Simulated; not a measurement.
# ZrTa2: a trial structure relaxed, part 2 of 4

Where does ZrTa2 go from the start given, cuprite type (Pn-3m, No. 224)?

DFT PBE, scalar-relativistic, plane waves, PAW.

## (3) A loose first relaxation (candidate A)


input.yaml: that of step 2 with these lines changed.

```diff
@@ -25 +25,6 @@
   eigenvalues: true
+relax:
+  adjacent_minimum: "off"
+  f_tol: 0.04
+  max_steps: 70
+  cell: { stress_tol: 0.4 }
```

On the command line:

```console
> dft run input.yaml --threads 1 --pin off --max-ram 2560MiB --backend cpu --events-out ev --progress --plain --runs-dir out
```

The program printed:

```text
Warning: RAYON_NUM_THREADS=1 ignored (pool sized by the plan → 1); use --threads N
Engine: dft, aarch64-unknown-linux-gnu
Pseudopotentials: kind: paw
Pseudopotential: Zr, paw, valence charge 12, recommended cutoff 420 eV (normal), Zr.paw
Pseudopotential: Ta, paw, valence charge 13, recommended cutoff 420 eV (normal), Ta.paw
Functional definition: PBE
  parameter kappa = 0.804
  parameter beta = 0.06672455060314922
  exchange = pbe_x(kappa = kappa, mu = beta*pi^2/3)
  correlation = pbe_c(beta = beta)
Crystal: 6 atoms, lattice volume = 112.063 Å³
Basis set: ecut = 420 eV, 2109 PW (Γ), exchange–correlation on 72×72×72 points (8 copies of the dense FFT grid, shifted against one another)
Bands: 46, of which v1, the nominal top of the filled ones, is band 38 counted from 1 (37 counted from 0)
Symmetry: 48 space group operations
Space group: Pn-3m (ITA 224), of the structure as read, at distance tolerance 4.8e-5 Å
k-points: 10 of 64
Non-local potential: Zr, projectors of the file, l = 0: 3, l = 1: 2, l = 2: 2, l = 3: 2
Non-local potential: Ta, projectors of the file, l = 0: 3, l = 1: 2, l = 2: 2, l = 3: 1
PAW form: soft (Blöchl's): semilocal exchange-correlation on the pseudo side does not see the compensation charge
PAW one-centre angular grid: Zr, 590 points (default); XC on 64 Gauss nodes
PAW one-centre angular grid: Ta, 590 points (default); XC on 64 Gauss nodes
Initial density: superposition of atomic densities (neutral atoms: chi_scale 0, normalization atom), corrected by the library's trained network
Initial wavefunctions: pseudopotential atomic-orbital guess
Functional: x = pbe(κ = 0.804, μ = 0.2195149727645171), c = pbe(β = 0.06672455060314922)
SCF iter   1: F=—  HF=-48068.330760 eV  |F-HF|=—  |Δ(HF+E_count)|=         —  Δρ=2.19e-2  dr2=4.92e-1  ethr=1.77e-3  ⟨swp⟩=6.1  Hψ=1659  notcnv=0
preconditioner: auto → Kerker (q_TF=auto, 2.557 Å⁻¹)  [metal: Δε(μ)=0.056 eV  Ē_g=4.210 eV  σ=0.100 eV  W_gap=0.30  n_scr=26 (ndim 8)  ℏωp=18.6 eV  f_vac=0.000  D(μ)=10.07/eV (n_scr^D=122)]
SCF iter   2: F=—  HF=-48068.238790 eV  |F-HF|=—  |Δ(HF+E_count)|=   9.20e-2  Δρ=1.12e-2  dr2=1.16e-1  ethr=6.47e-4  ⟨swp⟩=1.2  Hψ=543  notcnv=0  defer=2
SCF iter   3: F=—  HF=-48068.216688 eV  |F-HF|=—  |Δ(HF+E_count)|=   2.21e-2  Δρ=1.51e-3  dr2=2.25e-3  ethr=1.53e-4  ⟨swp⟩=2.1  Hψ=582  notcnv=0  defer=2
SCF iter   4: F=—  HF=-48068.216470 eV  |F-HF|=—  |Δ(HF+E_count)|=   2.18e-4  Δρ=3.55e-4  dr2=1.72e-4  ethr=2.97e-6  ⟨swp⟩=2.0  Hψ=564  notcnv=0  defer=2
SCF iter   5: F=—  HF=-48068.216458 eV  |F-HF|=—  |Δ(HF+E_count)|=   1.25e-5  Δρ=8.64e-5  dr2=7.00e-6  ethr=2.27e-7  ⟨swp⟩=2.0  Hψ=568  notcnv=0  defer=2
SCF iter   6: F=—  HF=-48068.216461 eV  |F-HF|=—  |Δ(HF+E_count)|=   2.97e-6  Δρ=1.90e-5  dr2=4.10e-7  ethr=9.21e-9  ⟨swp⟩=2.2  Hψ=753  notcnv=0  defer=18
SCF iter   7: F=-48068.216461 eV  HF=-48068.216461 eV  |F-HF|=6.43e-9  |Δ(HF+E_count)|=   2.04e-9  Δρ=3.86e-6  dr2=1.96e-8  ethr=1.32e-10  ⟨swp⟩=9.4  Hψ=1952  notcnv=0
SCF 1 converged in 7 iterations: F = -48068.216461 eV  dr2 = 1.96e-8
relax step   1: F+E_penalty+E_count = -48068.21646083 eV  Δ(F+E_penalty+E_count) = +0.000e0 eV  max|allowed force component| = 6.939e-18 eV/Å  Δτ_max = 0.0000 Å  P = +65.344 GPa  Ω = 112.063 Å³  (7 SCF iters, dr2 threshold 1.00e-7 eV, accepted)
Crystal: 6 atoms, lattice volume = 129.264 Å³
Basis set: ecut = 420 eV, 2517 PW (Γ), exchange–correlation on 72×72×72 points (8 copies of the dense FFT grid, shifted against one another)
Initial density: handed on by an earlier stage of this run
Initial wavefunctions: those handed on with the density
iter 1 solved again at ethr=7.29e-4 eV; its pass at ethr=3.10e-3 eV (dr2=5.54e-1 eV) is discarded
SCF iter   1: F=—  HF=-48073.337342 eV  |F-HF|=—  |Δ(HF+E_count)|=         —  Δρ=1.43e-2  dr2=5.46e-1  ethr=7.29e-4  ⟨swp⟩=1.0  Hψ=2449  notcnv=0
preconditioner: auto → Kerker (q_TF=auto, 2.497 Å⁻¹)  [metal: Δε(μ)=0.051 eV  Ē_g=3.491 eV  σ=0.100 eV  W_gap=0.28  n_scr=32 (ndim 8)  ℏωp=17.3 eV  f_vac=0.000  D(μ)=9.20/eV (n_scr^D=92)]
SCF iter   2: F=—  HF=-48073.259012 eV  |F-HF|=—  |Δ(HF+E_count)|=   7.83e-2  Δρ=7.96e-3  dr2=1.30e-1  ethr=7.18e-4  ⟨swp⟩=1.3  Hψ=466  notcnv=0
SCF iter   3: F=—  HF=-48073.231127 eV  |F-HF|=—  |Δ(HF+E_count)|=   2.79e-2  Δρ=1.94e-3  dr2=7.98e-3  ethr=1.70e-4  ⟨swp⟩=2.1  Hψ=508  notcnv=0
SCF iter   4: F=—  HF=-48073.229656 eV  |F-HF|=—  |Δ(HF+E_count)|=   1.47e-3  Δρ=4.56e-4  dr2=2.64e-4  ethr=1.05e-5  ⟨swp⟩=2.0  Hψ=580  notcnv=0
SCF iter   5: F=—  HF=-48073.229713 eV  |F-HF|=—  |Δ(HF+E_count)|=   5.65e-5  Δρ=1.02e-4  dr2=1.43e-5  ethr=3.48e-7  ⟨swp⟩=2.0  Hψ=581  notcnv=0
SCF iter   6: F=—  HF=-48073.229715 eV  |F-HF|=—  |Δ(HF+E_count)|=   2.24e-6  Δρ=2.51e-5  dr2=1.21e-6  ethr=1.88e-8  ⟨swp⟩=2.7  Hψ=732  notcnv=0
SCF iter   7: F=-48073.229715 eV  HF=-48073.229715 eV  |F-HF|=7.68e-9  |Δ(HF+E_count)|=   7.47e-9  Δρ=5.91e-6  dr2=5.51e-8  ethr=7.89e-10  ⟨swp⟩=6.6  Hψ=1715  notcnv=0
SCF 2 converged in 7 iterations: F = -48073.229715 eV  dr2 = 5.51e-8
relax step   2: F+E_penalty+E_count = -48073.22971519 eV  Δ(F+E_penalty+E_count) = -5.013e0 eV  max|allowed force component| = 3.816e-17 eV/Å  Δτ_max = 0.0000 Å  P = +32.395 GPa  Ω = 129.264 Å³  energy of the carried Pulay correction = -1.109e-2 eV  (7 SCF iters, dr2 threshold 6.00e-7 eV, accepted)
Crystal: 6 atoms, lattice volume = 148.141 Å³
Basis set: ecut = 420 eV, 2945 PW (Γ), exchange–correlation on 72×72×72 points (8 copies of the dense FFT grid, shifted against one another)
iter 1 solved again at ethr=7.53e-4 eV; its pass at ethr=3.10e-3 eV (dr2=5.72e-1 eV) is discarded
SCF iter   1: F=—  HF=-48075.974826 eV  |F-HF|=—  |Δ(HF+E_count)|=         —  Δρ=1.29e-2  dr2=5.66e-1  ethr=7.53e-4  ⟨swp⟩=1.1  Hψ=2445  notcnv=0
preconditioner: auto → Kerker (q_TF=auto, 2.441 Å⁻¹)  [metal: Δε(μ)=0.038 eV  Ē_g=2.942 eV  σ=0.100 eV  W_gap=0.21  n_scr=32 (ndim 8)  ℏωp=16.1 eV  f_vac=0.000  D(μ)=11.07/eV (n_scr^D=122)]
SCF iter   2: F=—  HF=-48075.890263 eV  |F-HF|=—  |Δ(HF+E_count)|=   8.46e-2  Δρ=7.03e-3  dr2=1.25e-1  ethr=7.45e-4  ⟨swp⟩=1.7  Hψ=498  notcnv=0
SCF iter   3: F=—  HF=-48075.862607 eV  |F-HF|=—  |Δ(HF+E_count)|=   2.77e-2  Δρ=1.96e-3  dr2=9.70e-3  ethr=1.65e-4  ⟨swp⟩=2.0  Hψ=522  notcnv=0
SCF iter   4: F=—  HF=-48075.860756 eV  |F-HF|=—  |Δ(HF+E_count)|=   1.85e-3  Δρ=4.38e-4  dr2=2.99e-4  ethr=1.28e-5  ⟨swp⟩=2.0  Hψ=579  notcnv=0
SCF iter   5: F=—  HF=-48075.860915 eV  |F-HF|=—  |Δ(HF+E_count)|=   1.60e-4  Δρ=9.02e-5  dr2=9.66e-6  ethr=3.93e-7  ⟨swp⟩=2.0  Hψ=600  notcnv=0
SCF iter   6: F=-48075.860920 eV  HF=-48075.860920 eV  |F-HF|=1.30e-7  |Δ(HF+E_count)|=   4.93e-6  Δρ=1.80e-5  dr2=5.53e-7  ethr=7.89e-10  ⟨swp⟩=5.3  Hψ=2084  notcnv=0
SCF 3 converged in 6 iterations: F = -48075.860920 eV  dr2 = 5.53e-7
relax step   3: F+E_penalty+E_count = -48075.86092042 eV  Δ(F+E_penalty+E_count) = -2.631e0 eV  max|allowed force component| = 3.971e-17 eV/Å  Δτ_max = 0.0000 Å  P = +14.577 GPa  Ω = 148.141 Å³  energy of the carried Pulay correction = -2.159e-2 eV  (6 SCF iters, dr2 threshold 6.00e-7 eV, accepted)
Crystal: 6 atoms, lattice volume = 168.160 Å³
Basis set: ecut = 420 eV, 3287 PW (Γ), exchange–correlation on 72×72×72 points (8 copies of the dense FFT grid, shifted against one another)
iter 1 solved again at ethr=8.97e-4 eV; its pass at ethr=3.10e-3 eV (dr2=6.82e-1 eV) is discarded
SCF iter   1: F=—  HF=-48077.117968 eV  |F-HF|=—  |Δ(HF+E_count)|=         —  Δρ=1.22e-2  dr2=6.81e-1  ethr=8.97e-4  ⟨swp⟩=1.0  Hψ=2310  notcnv=0
preconditioner: auto → Kerker (q_TF=auto, 2.390 Å⁻¹)  [metal: Δε(μ)=0.059 eV  Ē_g=2.538 eV  σ=0.100 eV  W_gap=0.32  n_scr=32 (ndim 8)  ℏωp=15.2 eV  f_vac=0.000  D(μ)=15.11/eV (n_scr^D=178)]
SCF iter   2: F=—  HF=-48077.009424 eV  |F-HF|=—  |Δ(HF+E_count)|=   1.09e-1  Δρ=6.19e-3  dr2=1.30e-1  ethr=8.96e-4  ⟨swp⟩=2.0  Hψ=592  notcnv=0
SCF iter   3: F=—  HF=-48076.983146 eV  |F-HF|=—  |Δ(HF+E_count)|=   2.63e-2  Δρ=1.87e-3  dr2=7.47e-3  ethr=1.71e-4  ⟨swp⟩=2.0  Hψ=565  notcnv=0
SCF iter   4: F=—  HF=-48076.981528 eV  |F-HF|=—  |Δ(HF+E_count)|=   1.62e-3  Δρ=3.37e-4  dr2=2.73e-4  ethr=9.83e-6  ⟨swp⟩=2.1  Hψ=590  notcnv=0
SCF iter   5: F=—  HF=-48076.981517 eV  |F-HF|=—  |Δ(HF+E_count)|=   1.09e-5  Δρ=9.15e-5  dr2=1.39e-5  ethr=3.59e-7  ⟨swp⟩=2.1  Hψ=599  notcnv=0
SCF iter   6: F=—  HF=-48076.981522 eV  |F-HF|=—  |Δ(HF+E_count)|=   5.16e-6  Δρ=2.25e-5  dr2=1.25e-6  ethr=1.83e-8  ⟨swp⟩=2.5  Hψ=728  notcnv=0
SCF iter   7: F=-48076.981523 eV  HF=-48076.981523 eV  |F-HF|=1.40e-8  |Δ(HF+E_count)|=   3.25e-7  Δρ=5.51e-6  dr2=8.21e-8  ethr=7.89e-10  ⟨swp⟩=7.4  Hψ=1773  notcnv=0
the search or the solves at the SCF's close seem to have found levels that the self-consistency loop had missed (the run counts 1). By its estimate they hold under 1e-12 electrons; where the run keeps them, the occupations were computed again with them
SCF 4 converged in 7 iterations: F = -48076.981523 eV  dr2 = 8.21e-8
relax step   4: F+E_penalty+E_count = -48076.98152268 eV  Δ(F+E_penalty+E_count) = -1.121e0 eV  max|allowed force component| = 2.737e-17 eV/Å  Δτ_max = 0.0000 Å  P = +4.363 GPa  Ω = 168.160 Å³  energy of the carried Pulay correction = -3.121e-2 eV  (7 SCF iters, dr2 threshold 6.00e-7 eV, accepted)
Crystal: 6 atoms, lattice volume = 183.680 Å³
Basis set: ecut = 420 eV, 3695 PW (Γ), exchange–correlation on 72×72×72 points (8 copies of the dense FFT grid, shifted against one another)
iter 1 solved again at ethr=5.87e-4 eV; its pass at ethr=3.10e-3 eV (dr2=4.46e-1 eV) is discarded
SCF iter   1: F=—  HF=-48077.216762 eV  |F-HF|=—  |Δ(HF+E_count)|=         —  Δρ=8.97e-3  dr2=4.59e-1  ethr=5.87e-4  ⟨swp⟩=1.3  Hψ=2201  notcnv=0
preconditioner: auto → Kerker (q_TF=auto, 2.355 Å⁻¹)  [metal: Δε(μ)=0.004 eV  Ē_g=2.316 eV  σ=0.100 eV  W_gap=0.02  n_scr=32 (ndim 8)  ℏωp=14.5 eV  f_vac=0.000  D(μ)=20.68/eV (n_scr^D=256)]
SCF iter   2: F=—  HF=-48077.142890 eV  |F-HF|=—  |Δ(HF+E_count)|=   7.39e-2  Δρ=4.02e-3  dr2=7.15e-2  ethr=5.87e-4  ⟨swp⟩=2.0  Hψ=586  notcnv=0
SCF iter   3: F=—  HF=-48077.128883 eV  |F-HF|=—  |Δ(HF+E_count)|=   1.40e-2  Δρ=1.38e-3  dr2=5.20e-3  ethr=9.40e-5  ⟨swp⟩=2.0  Hψ=566  notcnv=0
SCF iter   4: F=—  HF=-48077.127604 eV  |F-HF|=—  |Δ(HF+E_count)|=   1.28e-3  Δρ=2.38e-4  dr2=1.51e-4  ethr=6.84e-6  ⟨swp⟩=2.0  Hψ=596  notcnv=0
SCF iter   5: F=—  HF=-48077.127322 eV  |F-HF|=—  |Δ(HF+E_count)|=   2.82e-4  Δρ=6.10e-5  dr2=1.11e-5  ethr=1.99e-7  ⟨swp⟩=2.0  Hψ=590  notcnv=0
SCF iter   6: F=-48077.127324 eV  HF=-48077.127324 eV  |F-HF|=4.55e-8  |Δ(HF+E_count)|=   2.15e-6  Δρ=1.33e-5  dr2=3.47e-7  ethr=7.89e-10  ⟨swp⟩=5.9  Hψ=1950  notcnv=0
the search or the solves at the SCF's close seem to have found levels that the self-consistency loop had missed (the run counts 1). By its estimate they hold under 1e-12 electrons; where the run keeps them, the occupations were computed again with them
SCF 5 converged in 6 iterations: F = -48077.127324 eV  dr2 = 3.47e-7
relax step   5: F+E_penalty+E_count = -48077.12732443 eV  Δ(F+E_penalty+E_count) = -1.458e-1 eV  max|allowed force component| = 1.532e-17 eV/Å  Δτ_max = 0.0000 Å  P = -0.988 GPa  Ω = 183.680 Å³  energy of the carried Pulay correction = -3.781e-2 eV  (6 SCF iters, dr2 threshold 6.00e-7 eV, accepted)
Crystal: 6 atoms, lattice volume = 180.602 Å³
Basis set: ecut = 420 eV, 3575 PW (Γ), exchange–correlation on 72×72×72 points (8 copies of the dense FFT grid, shifted against one another)
iter 1 solved again at ethr=2.27e-5 eV; its pass at ethr=3.10e-3 eV (dr2=1.72e-2 eV) is discarded
SCF iter   1: F=—  HF=-48077.142211 eV  |F-HF|=—  |Δ(HF+E_count)|=         —  Δρ=1.80e-3  dr2=1.82e-2  ethr=2.27e-5  ⟨swp⟩=1.7  Hψ=2000  notcnv=0
preconditioner: auto → Kerker (q_TF=auto, 2.362 Å⁻¹)  [metal: Δε(μ)=0.019 eV  Ē_g=2.411 eV  σ=0.100 eV  W_gap=0.11  n_scr=32 (ndim 8)  ℏωp=14.6 eV  f_vac=0.000  D(μ)=19.94/eV (n_scr^D=256)]
SCF iter   2: F=—  HF=-48077.139282 eV  |F-HF|=—  |Δ(HF+E_count)|=   2.93e-3  Δρ=7.60e-4  dr2=2.64e-3  ethr=2.27e-5  ⟨swp⟩=2.0  Hψ=560  notcnv=0
SCF iter   3: F=—  HF=-48077.138755 eV  |F-HF|=—  |Δ(HF+E_count)|=   5.27e-4  Δρ=2.67e-4  dr2=1.93e-4  ethr=3.47e-6  ⟨swp⟩=2.0  Hψ=563  notcnv=0
SCF iter   4: F=—  HF=-48077.138456 eV  |F-HF|=—  |Δ(HF+E_count)|=   2.99e-4  Δρ=4.36e-5  dr2=4.76e-6  ethr=2.54e-7  ⟨swp⟩=2.0  Hψ=588  notcnv=0
iter 5 did not close the SCF: its close was put off for the readings that it lacked (scf_convergence_deferred on its scf_iter line)
SCF iter   5: F=-48077.138456 eV  HF=-48077.138456 eV  |F-HF|=1.28e-7  |Δ(HF+E_count)|=   4.70e-7  Δρ=1.24e-5  dr2=2.52e-7  ethr=6.26e-9  ⟨swp⟩=2.0  Hψ=598  notcnv=0
SCF iter   6: F=-48077.138456 eV  HF=-48077.138456 eV  |F-HF|=3.10e-9  |Δ(HF+E_count)|=   1.44e-7  Δρ=2.50e-6  dr2=1.38e-8  ethr=3.31e-10  ⟨swp⟩=2.9  Hψ=1615  notcnv=0
SCF 6 converged in 6 iterations: F = -48077.138456 eV  dr2 = 1.38e-8
relax step   6: F+E_penalty+E_count = -48077.13845624 eV  Δ(F+E_penalty+E_count) = -1.113e-2 eV  max|allowed force component| = 2.058e-17 eV/Å  Δτ_max = 0.0000 Å  P = -0.032 GPa  Ω = 180.602 Å³  energy of the carried Pulay correction = -3.655e-2 eV  (6 SCF iters, dr2 threshold 6.00e-7 eV, accepted)
Basis set: ecut = 420 eV, 3575 PW (Γ), exchange–correlation on 80×80×80 points (8 copies of the dense FFT grid, shifted against one another)
Initial wavefunctions: pseudopotential atomic-orbital guess (no wavefunctions were taken with the density)
iter 1 solved again at ethr=8.68e-7 eV; its pass at ethr=3.10e-3 eV (dr2=6.60e-4 eV) is discarded
SCF iter   1: F=—  HF=-48077.202228 eV  |F-HF|=—  |Δ(HF+E_count)|=         —  Δρ=1.09e-3  dr2=1.90e-4  ethr=8.68e-7  ⟨swp⟩=3.0  Hψ=2929  notcnv=0
preconditioner: auto → Kerker (q_TF=auto, 2.362 Å⁻¹)  [metal: Δε(μ)=0.013 eV  Ē_g=2.404 eV  σ=0.100 eV  W_gap=0.07  n_scr=32 (ndim 8)  ℏωp=14.6 eV  f_vac=0.000  D(μ)=20.17/eV (n_scr^D=256)]
SCF iter   2: F=—  HF=-48077.207469 eV  |F-HF|=—  |Δ(HF+E_count)|=   5.24e-3  Δρ=5.57e-4  dr2=4.15e-5  ethr=2.50e-7  ⟨swp⟩=2.6  Hψ=703  notcnv=0
SCF iter   3: F=—  HF=-48077.209313 eV  |F-HF|=—  |Δ(HF+E_count)|=   1.84e-3  Δρ=4.04e-5  dr2=5.30e-7  ethr=5.46e-8  ⟨swp⟩=2.0  Hψ=799  notcnv=0
SCF iter   4: F=—  HF=-48077.209312 eV  |F-HF|=—  |Δ(HF+E_count)|=   1.14e-6  Δρ=5.16e-6  dr2=2.35e-8  ethr=6.97e-10  ⟨swp⟩=2.0  Hψ=803  notcnv=0
iter 5 did not close the SCF: its close was put off for the readings that it lacked (scf_convergence_deferred on its scf_iter line)
SCF iter   5: F=-48077.209312 eV  HF=-48077.209312 eV  |F-HF|=1.46e-11  |Δ(HF+E_count)|=   4.34e-8  Δρ=7.90e-7  dr2=1.22e-9  ethr=3.09e-11  ⟨swp⟩=2.8  Hψ=844  notcnv=0
SCF iter   6: F=-48077.209312 eV  HF=-48077.209312 eV  |F-HF|=2.18e-11  |Δ(HF+E_count)|=  1.31e-10  Δρ=2.64e-7  dr2=1.93e-10  ethr=1.60e-12  ⟨swp⟩=2.8  Hψ=1520  notcnv=0
SCF 7 converged in 6 iterations: F = -48077.209312 eV  dr2 = 1.93e-10
relax step   7: F+E_penalty+E_count = -48077.20931173 eV  Δ(F+E_penalty+E_count) = -7.086e-2 eV  max|allowed force component| = 2.226e-17 eV/Å  Δτ_max = 0.0000 Å  P = +0.278 GPa  Ω = 180.602 Å³  stress off target by 2.78e-1 GPa  SCF on the basis re-selected at this cell (its energy is not comparable with the rows above)  (6 SCF iters)
basis re-selected at this cell: Δ(F+E_penalty+E_count) = -7.086e-2 eV, ΔP = +0.310 GPa vs the last step (what re-selecting the basis moved, of the pressure what is left beyond the Pulay correction that the steps carried, after the strain that the cell walked since its last selection, with what the two solves' SCF thresholds leave and, on support functions, any second-order correction that the steps lacked; it is no measure of the basis error at this ecutwfc). The dense FFT grid was sized anew with the basis: this SCF ran on 40×40×40 points, the steps before it on 36×36×36, so part of this shift can come from that change (see relax.cell in the input reference). This SCF's stress stands 2.78e-1 GPa from its target on what of the cell is left free (relax.cell.stress_tol is 4.00e-1 GPa) and its largest allowed force component is 2.23e-17 eV/Å (relax.f_tol is 4.00e-2 eV/Å): within both
SCF converged after 6 iterations
Free energy (F): -48077.209312 eV
Harris-Foulkes:  -48077.209312 eV  (|F-HF|=2.18e-11)
Internal energy: -48077.108433 eV  (E = F + TS)
E sigma→0 (E₀):  -48077.158872 eV
Entropy (-TS):   -0.100879 eV (-16.813 meV/atom)
Fermi energy:    9.942419 eV
--- Per-component energies (eV) ---
  E_band       = -1179.317798
  E_kinetic    = 2127.398498
  E_local      = -5924.934589  (includes V_loc(G=0)·N_el)
  E_nonlocal   = 229.780441
  E_hartree    = 2090.884284
  E_xc         = -1184.434546
  E_vxc        = -1181.411254  (∫ρ·V_xc dr)
  E_paw        = -39495.615296  (= ΣΔE_a)
  E_vpaw       = -611.920114  (= ΣTr[D̂ρ^β])
  E_aug_tail   = 0.000637  (compensation charges beyond the density's cutoff)
  E_ewald      = -5920.187862
  E_smearing   = -0.100879  (= −TS)
  E_closure    = 0.000000  (closes the sum)
  Σ components = -48077.209312   (vs F -48077.209312, Δ=0.00e0)
--- Forces (eV/Å), atoms counted from 1 ---
  atom   1  Zr     0.00000000     0.00000000     0.00000000
  atom   2  Zr     0.00000000    -0.00000000    -0.00000000
  atom   3  Ta     0.00000000    -0.00000000    -0.00000000
  atom   4  Ta    -0.00000000    -0.00000000     0.00000000
  atom   5  Ta     0.00000000    -0.00000000     0.00000000
  atom   6  Ta    -0.00000000     0.00000000     0.00000000
  max |Σ_I F_I| component: 6.29e-18 eV/Å
--- Stress (GPa, compression-positive) ---
        0.278030       0.000000       0.000000
        0.000000       0.278030      -0.000000
        0.000000      -0.000000       0.278030
  P = ⅓ Tr σ = 0.2780 GPa (2.780 kbar)
--- Band table (eV; the first three rows and the last of 10) ---
  k-point 0: bands = ["-58.5642", "-58.5614", "-58.5614", "-58.5614", "-37.5943", "-37.5445", "-25.1631", "-25.1631", "-25.1631", "-25.1507", "-25.1507", "-25.1276", "-25.1276", "-25.1276", "-25.1034", "-25.1034", "-25.1034", "-24.8803", "-15.9601", "-15.9601", "-15.9601", "-15.5736", "-15.5736", "-15.5736", "4.7740", "7.2771", "7.2771", "7.2935", "7.2935", "7.2935", "9.0593", "9.0593", "9.3840", "9.3840", "9.3840", "9.4566", "10.1877", "10.1877", "10.4006", "10.4006", "10.4006", "11.1399", "11.1399", "11.1399", "11.5087", "11.8611"]
  k-point 1: bands = ["-58.5638", "-58.5618", "-58.5614", "-58.5614", "-37.5871", "-37.5519", "-25.1578", "-25.1578", "-25.1474", "-25.1470", "-25.1435", "-25.1310", "-25.1271", "-25.1271", "-25.1094", "-25.1094", "-25.0895", "-24.9196", "-15.9512", "-15.9512", "-15.9031", "-15.6299", "-15.5825", "-15.5825", "5.1611", "7.3942", "7.4387", "7.5091", "7.5702", "7.5702", "8.0352", "8.5976", "9.1255", "9.1255", "9.2032", "9.2496", "9.9533", "10.0078", "10.3128", "10.4066", "10.4066", "10.6941", "10.6941", "11.0972", "11.4960", "11.4960"]
  k-point 2: bands = ["-58.5628", "-58.5628", "-58.5614", "-58.5614", "-37.5695", "-37.5695", "-25.1512", "-25.1512", "-25.1393", "-25.1393", "-25.1392", "-25.1392", "-25.1250", "-25.1250", "-25.1184", "-25.1184", "-25.0116", "-25.0116", "-15.9418", "-15.9418", "-15.7661", "-15.7661", "-15.5919", "-15.5919", "6.2523", "6.2523", "7.8820", "7.8820", "7.9084", "7.9084", "8.1244", "8.1244", "8.5607", "8.5607", "8.8991", "8.8991", "9.7006", "9.7006", "10.2289", "10.2289", "10.6606", "10.6606", "10.6657", "10.6657", "11.1134", "11.1134"]
  k-point 9: bands = ["-58.5632", "-58.5617", "-58.5617", "-58.5617", "-37.5945", "-37.5443", "-25.1789", "-25.1789", "-25.1789", "-25.1222", "-25.1222", "-25.1192", "-25.1192", "-25.1192", "-25.1151", "-25.1151", "-25.1151", "-24.8818", "-15.9577", "-15.9577", "-15.9577", "-15.5763", "-15.5763", "-15.5763", "7.4701", "7.4701", "7.4701", "7.5780", "7.5780", "7.8519", "8.0710", "8.0710", "8.0710", "9.1342", "9.1342", "9.1342", "10.0229", "10.0366", "10.0366", "10.0366", "10.6400", "10.6400", "10.6400", "11.2343", "11.2343", "11.2343"]
--- Relaxed structure (6 steps of the walk, 6 accepted, 1 SCFs on fresh bases) ---
  F+E_penalty+E_count = -48077.20931173 eV   max|allowed force component| = 2.226e-17 eV/Å   (the final SCF, on the basis selected at the relaxed cell)
  cell:  # Å, volume = 180.6018 Å³
    - [5.652501235810776, -3.595069229522839e-33, -1.5407439555097887e-33]
    - [-4.622231866529366e-33, 5.652501235810776, -5.135813185032629e-34]
    - [-4.365441207277734e-33, -5.135813185032629e-34, 5.652501235810776]
  atoms:
    - { symbol: Zr, position: [1.559853486296193e-34, -2.384718695311145e-34, -3.1666068231522486e-35] }
    - { symbol: Zr, position: [0.5, 0.5, 0.5] }
    - { symbol: Ta, position: [0.25, 0.25, 0.25] }
    - { symbol: Ta, position: [0.25, 0.75, 0.75] }
    - { symbol: Ta, position: [0.75, 0.75, 0.25] }
    - { symbol: Ta, position: [0.75, 0.25, 0.75] }
```

It took 32 s on 1 thread of Arm Neoverse V1, shared host; peak memory 0.43 GiB.

Step by step:

| step | E - E(step 1) (eV/cell) | largest force component (eV/Å) | pressure (GPa) | volume (Å³) |
| --- | --- | --- | --- | --- |
| 1 | 0.0000 | 0.0000 | 65.34 | 112.06 |
| 2 | -5.0133 | 0.0000 | 32.39 | 129.26 |
| 3 | -7.6445 | 0.0000 | 14.58 | 148.14 |
| 4 | -8.7651 | 0.0000 | 4.36 | 168.16 |
| 5 | -8.9109 | 0.0000 | -0.99 | 183.68 |
| 6 | -8.9220 | 0.0000 | -0.03 | 180.60 |
| 7 | -8.9929 | 0.0000 | 0.28 | 180.60 |

Step 1 is the start. Step 7 repeats the geometry before it on a plane-wave basis chosen anew for that cell, so its energy need not be comparable with the rows above.

|  | before | after | change |
| --- | --- | --- | --- |
| a (Å) | 4.821 | 5.653 | +17.2 % |
| b (Å) | 4.821 | 5.653 | +17.2 % |
| c (Å) | 4.821 | 5.653 | +17.2 % |
| volume (Å³/atom) | 18.68 | 30.10 | +61.2 % |
| shortest distance (Å) | 2.088 | 2.448 | +17.2 % |
| space group (0.01 Å) | Pn-3m | Pn-3m | same |

The run keeps the 48 symmetry operations of the start, so it could not have lowered the symmetry.

(Continued in part 3 of 4.)
